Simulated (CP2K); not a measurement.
**PM6 run of C3H2F4 (SMILES FCC(F)=C(F)F)**

Aim: the vertical ionisation energy of C3H2F4 at PM6, from 2 runs. 

The results are computed with CP2K 2026.2.

3 further runs of the same task are left out: 3 set aside as unsound or not needed.

## (1) Starting point

C3H2F4 has 9 atoms, charge 0, and is taken as a singlet. As SMILES, `FCC(F)=C(F)F`. The coordinates come from a PBE0-D4/def2-TZVP relaxation. This is one conformer, not always the lowest.

Bond lengths: F1–C2 1.367 Å, C2–C3 1.490 Å, C3–F4 1.341 Å, C3–C5 1.323 Å, C5–F6 1.307 Å, C5–F7 1.311 Å, C2–H8 1.096 Å, C2–H9 1.096 Å. Some angles: F1–C2–C3 112.0°, C2–C3–F4 111.9°, C2–C3–C5 129.8°, F4–C3–C5 118.3°, C3–C5–F6 125.2°, C3–C5–F7 123.0°, F6–C5–F7 111.7°, F1–C2–H8 109.0°, F1–C2–H9 109.0°, C3–C2–H8 109.2°.

## (2) Energy and gradient at PM6

gas.inp reads:

```
&GLOBAL
  PROJECT_NAME gas
  RUN_TYPE ENERGY_FORCE
  PRINT_LEVEL MEDIUM
&END GLOBAL

&FORCE_EVAL
  METHOD QUICKSTEP
  &DFT
    # Quickstep
    &QS
      METHOD PM6
      EPS_DEFAULT 1.0E-10
      &SE
        &COULOMB
          CUTOFF [angstrom] 50
          RC_RANGE [angstrom] 0
        &END COULOMB
        &EXCHANGE
          CUTOFF [angstrom] 50
          RC_RANGE [angstrom] 0
        &END EXCHANGE
      &END SE
    &END QS
    # no periodic images
    &POISSON
      PERIODIC NONE
      POISSON_SOLVER ANALYTIC
    &END POISSON
    &SCF
      SCF_GUESS ATOMIC
      EPS_SCF 1.0E-06
      MAX_SCF 150
      &DIAGONALIZATION
        ALGORITHM STANDARD
      &END DIAGONALIZATION
      &MIXING
        METHOD DIRECT_P_MIXING
        ALPHA 0.4
      &END MIXING
    &END SCF
    &PRINT
      &MOMENTS
        PERIODIC F
        REFERENCE COM
        MAX_MOMENT 1
      &END MOMENTS
      &MO ON
        ENERGIES T
        OCCUPATION_NUMBERS T
        NDIGITS 6
        &EACH
          QS_SCF 0
        &END EACH
        ADD_LAST NUMERIC
      &END MO
      &HIRSHFELD OFF
      &END HIRSHFELD
    &END PRINT
  &END DFT
  # structure
  &SUBSYS
    &CELL
      ABC 20.3 19.3 17.7
      PERIODIC NONE
    &END CELL
    &COORD
      F     -1.259700     1.424300     0.036600
      C     -1.185100     0.068700     0.194200
      C      0.206400    -0.437300     0.026300
      F      0.276600    -1.767700     0.179600
      C      1.321400     0.223400    -0.240700
      F      1.409000     1.516000    -0.415500
      F      2.488200    -0.362800    -0.361600
      H     -1.546900    -0.194400     1.195100
      H     -1.836000    -0.412600    -0.545100
    &END COORD
    &TOPOLOGY
      &CENTER_COORDINATES
      &END CENTER_COORDINATES
    &END TOPOLOGY
  &END SUBSYS
  &PRINT
    &FORCES ON
    &END FORCES
  &END PRINT
&END FORCE_EVAL
```

Run with:

```sh
$ OMP_NUM_THREADS=1 cp2k.psmp -i gas.inp > gas.out 2>&1
```

Output:

```text
CP2K| version string:                                       CP2K version 2026.2
[...]
 GLOBAL| Method name                                                        CP2K
[...]
 GLOBAL| Run type                                                   ENERGY_FORCE
[...]
                             - Atoms:                                          9
[...]
                             - Spherical basis functions:                     30
[...]
 Number of electrons:                                                         42
[...]
     1 P_Mix/Diag. 0.40E+00    0.0     0.88478020       -76.6741580213 -7.67E+01
[...]
    19 DIIS/Diag.  0.30E-06    0.0     0.00000045       -83.7258970451 -8.67E-12
  *** SCF run converged in    19 steps ***
  Core-core repulsion energy [eV]:                           4197.08654263802782
  Core Hamiltonian energy [eV]:                             -3775.85552029689279
  Two-electron integral energy [eV]:                        -5399.05709114194360
  Electronic energy [eV]:                                   -6475.38406586786459
  Total energy [eV]:                                        -2278.29752322983677
  Atomic reference energy [eV]:                              2270.75576977588389
  Heat of formation [kcal/mol]:                              -173.91698004068098
[...]
 SE_DIPOLE| Moment [Debye]          1.28463255       0.73443612      -0.30600429
 SE_DIPOLE| Derivative [a.u.]       0.00000000       0.00000000       0.00000000
 ENERGY| Total FORCE_EVAL ( QS ) energy [hartree]            -83.725897045141096
 FORCES| Atomic forces [hartree/bohr]
 FORCES|   Atom     x               y               z               |f|
 FORCES|      1 -1.86102573E-04 -2.34433522E-03  3.24951954E-04   2.37405467E-03
 FORCES|      2  1.80058091E-03 -1.94367972E-03 -5.13353410E-05   2.65002222E-03
 FORCES|      3 -1.43889894E-02 -9.44055195E-03  3.54415722E-03   1.75706598E-02
 FORCES|      4  1.18520956E-03  3.13783045E-04 -2.29251228E-04   1.24729212E-03
 FORCES|      5  5.34900663E-03 -1.49014361E-03 -6.97695897E-04   5.59635412E-03
 FORCES|      6  9.84327802E-03  4.98733617E-03 -2.25033225E-03   1.12617778E-02
 FORCES|      7  1.02807219E-02  6.93404798E-03 -2.56488005E-03   1.26630515E-02
 FORCES|      8 -5.54028650E-03  2.54114113E-03  9.33010383E-03   1.11446404E-02
 FORCES|      9 -8.34341855E-03  4.42402172E-04 -7.40571824E-03   1.11648115E-02
 FORCES| Sum    -7.77156117E-16  8.04911693E-16  2.49800181E-16
 FORCES| Total atomic force                                       1.14640944E-15
[...]
```

Run time: 0.42 s. Hardware: 1 thread of Arm Neoverse N1, shared host; peak memory 0.14 GiB.

## (3) The doublet cation, same level

job.inp reads:

```
&GLOBAL
 PROJECT_NAME job
 RUN_TYPE ENERGY_FORCE
 PRINT_LEVEL MEDIUM
&END

&FORCE_EVAL
 METHOD QUICKSTEP
 &DFT
  CHARGE 1
  MULTIPLICITY 2
  UKS T
  &QS
   METHOD PM6
   EPS_DEFAULT 1.0E-10
   &SE
    &COULOMB
     CUTOFF [angstrom] 50
     RC_RANGE [angstrom] 0
    &END
    &EXCHANGE
     CUTOFF [angstrom] 50
     RC_RANGE [angstrom] 0
    &END
   &END
  &END
  &POISSON
   PERIODIC NONE
   POISSON_SOLVER ANALYTIC
  &END
  &SCF
   SCF_GUESS ATOMIC
   EPS_SCF 1.0E-06
   MAX_SCF 100
   ADDED_MOS 8
   &DIAGONALIZATION
    ALGORITHM STANDARD
   &END
   &MIXING
    METHOD DIRECT_P_MIXING
    ALPHA 0.4
   &END
  &END
  &PRINT
   &MOMENTS
    PERIODIC F
    REFERENCE COM
    MAX_MOMENT 1
   &END
   &MO ON
    ENERGIES T
    OCCUPATION_NUMBERS T
    NDIGITS 6
    &EACH
     QS_SCF 0
    &END
    ADD_LAST NUMERIC
   &END
   &HIRSHFELD OFF
   &END
  &END
 &END
 &SUBSYS
  &CELL
   ABC [angstrom] 20.3 19.3 17.7
   PERIODIC NONE
  &END
  &COORD
   F     -1.259700     1.424300     0.036600
   C     -1.185100     0.068700     0.194200
   C      0.206400    -0.437300     0.026300
   F      0.276600    -1.767700     0.179600
   C      1.321400     0.223400    -0.240700
   F      1.409000     1.516000    -0.415500
   F      2.488200    -0.362800    -0.361600
   H     -1.546900    -0.194400     1.195100
   H     -1.836000    -0.412600    -0.545100
  &END
  &TOPOLOGY
   &CENTER_COORDINATES
   &END
  &END
 &END
 &PRINT
  &FORCES ON
  &END
 &END
&END
```

Run with:

```sh
$ OMP_NUM_THREADS=1 cp2k.psmp -i job.inp > job.out 2>&1
```

Output:

```text
CP2K| version string:                                       CP2K version 2026.2
[...]
 GLOBAL| Method name                                                        CP2K
[...]
 GLOBAL| Run type                                                   ENERGY_FORCE
[...]
                             - Atoms:                                          9
[...]
                             - Spherical basis functions:                     30
[...]
 Number of electrons:                                                         21
[...]
     1 P_Mix/Diag. 0.40E+00    0.0     0.43667222       -76.0018294371 -7.60E+01
[...]
    21 DIIS/Diag.  0.42E-06    0.0     0.00000022       -83.3464817876 -2.71E-12
  *** SCF run converged in    21 steps ***
  Core-core repulsion energy [eV]:                           4197.08654263802782
  Core Hamiltonian energy [eV]:                             -3713.00108890542651
  Two-electron integral energy [eV]:                        -5504.11712549861477
  Electronic energy [eV]:                                   -6465.05965165473390
  Total energy [eV]:                                        -2267.97310901670608
  Atomic reference energy [eV]:                              2270.75576977588389
  Heat of formation [kcal/mol]:                                64.16968662112102
[...]
 SE_DIPOLE| Moment [Debye]          0.79737435       1.59790387      -0.33380162
 SE_DIPOLE| Derivative [a.u.]       0.00000000       0.00000000       0.00000000
 ENERGY| Total FORCE_EVAL ( QS ) energy [hartree]            -83.346481787631163
 FORCES| Atomic forces [hartree/bohr]
 FORCES|   Atom     x               y               z               |f|
 FORCES|      1  8.83166264E-04 -6.19167447E-03  6.36662975E-04   6.28666486E-03
 FORCES|      2  2.20094463E-02  1.29355736E-02 -5.28691677E-03   2.60709854E-02
 FORCES|      3 -1.08747336E-01 -7.68188890E-02  2.75556640E-02   1.35964846E-01
 FORCES|      4  2.76069967E-03  1.93260800E-02 -2.83907343E-03   1.97276245E-02
 FORCES|      5  1.12092688E-01  6.04467095E-02 -2.60913748E-02   1.29997443E-01
 FORCES|      6  6.25666580E-03 -1.54571066E-02  8.78521169E-04   1.66984973E-02
 FORCES|      7 -9.40701865E-03  1.45752699E-02 -2.48243834E-04   1.73491244E-02
 FORCES|      8 -1.07027169E-02 -2.74356930E-03  1.59966817E-02   1.94414287E-02
 FORCES|      9 -1.51455946E-02 -6.07239363E-03 -1.06019210E-02   1.94592839E-02
 FORCES| Sum     3.88578059E-16 -1.40165657E-15  1.52655666E-16
 FORCES| Total atomic force                                       1.46251078E-15
[...]
```

Run time: 0.46 s. Hardware: 1 thread of Arm Neoverse N1, shared host; peak memory 0.14 GiB.

## (4) Summary of results

Level: PM6.

| quantity | value |
| --- | --- |
| singlet C3H2F4: total energy | -83.72590 Eh |
| singlet C3H2F4: dipole moment | 1.51 D |
| singlet C3H2F4: HOMO energy | -10.73 eV |
| singlet C3H2F4: heat of formation at this unrelaxed shape | -173.9 kcal/mol |
| singlet C3H2F4: largest force on an atom | 0.904 eV/Å |
| doublet cation: total energy | -83.34648 Eh |
| doublet cation: HOMO energy (highest over α and β) | -17.76 eV |
| doublet cation: LUMO energy (lowest over α and β) | -9.90 eV |
| doublet cation: heat of formation at this unrelaxed shape | 64.2 kcal/mol |
| doublet cation: largest force on an atom | 6.992 eV/Å |
| vertical ionisation energy (to the doublet cation) | 10.324 eV |

In words: Removing an electron at fixed nuclei costs 10.32 eV (996 kJ/mol). The largest force (singlet C3H2F4) is 0.90 eV/Å: the shape isn't a stationary point for this species at this level.
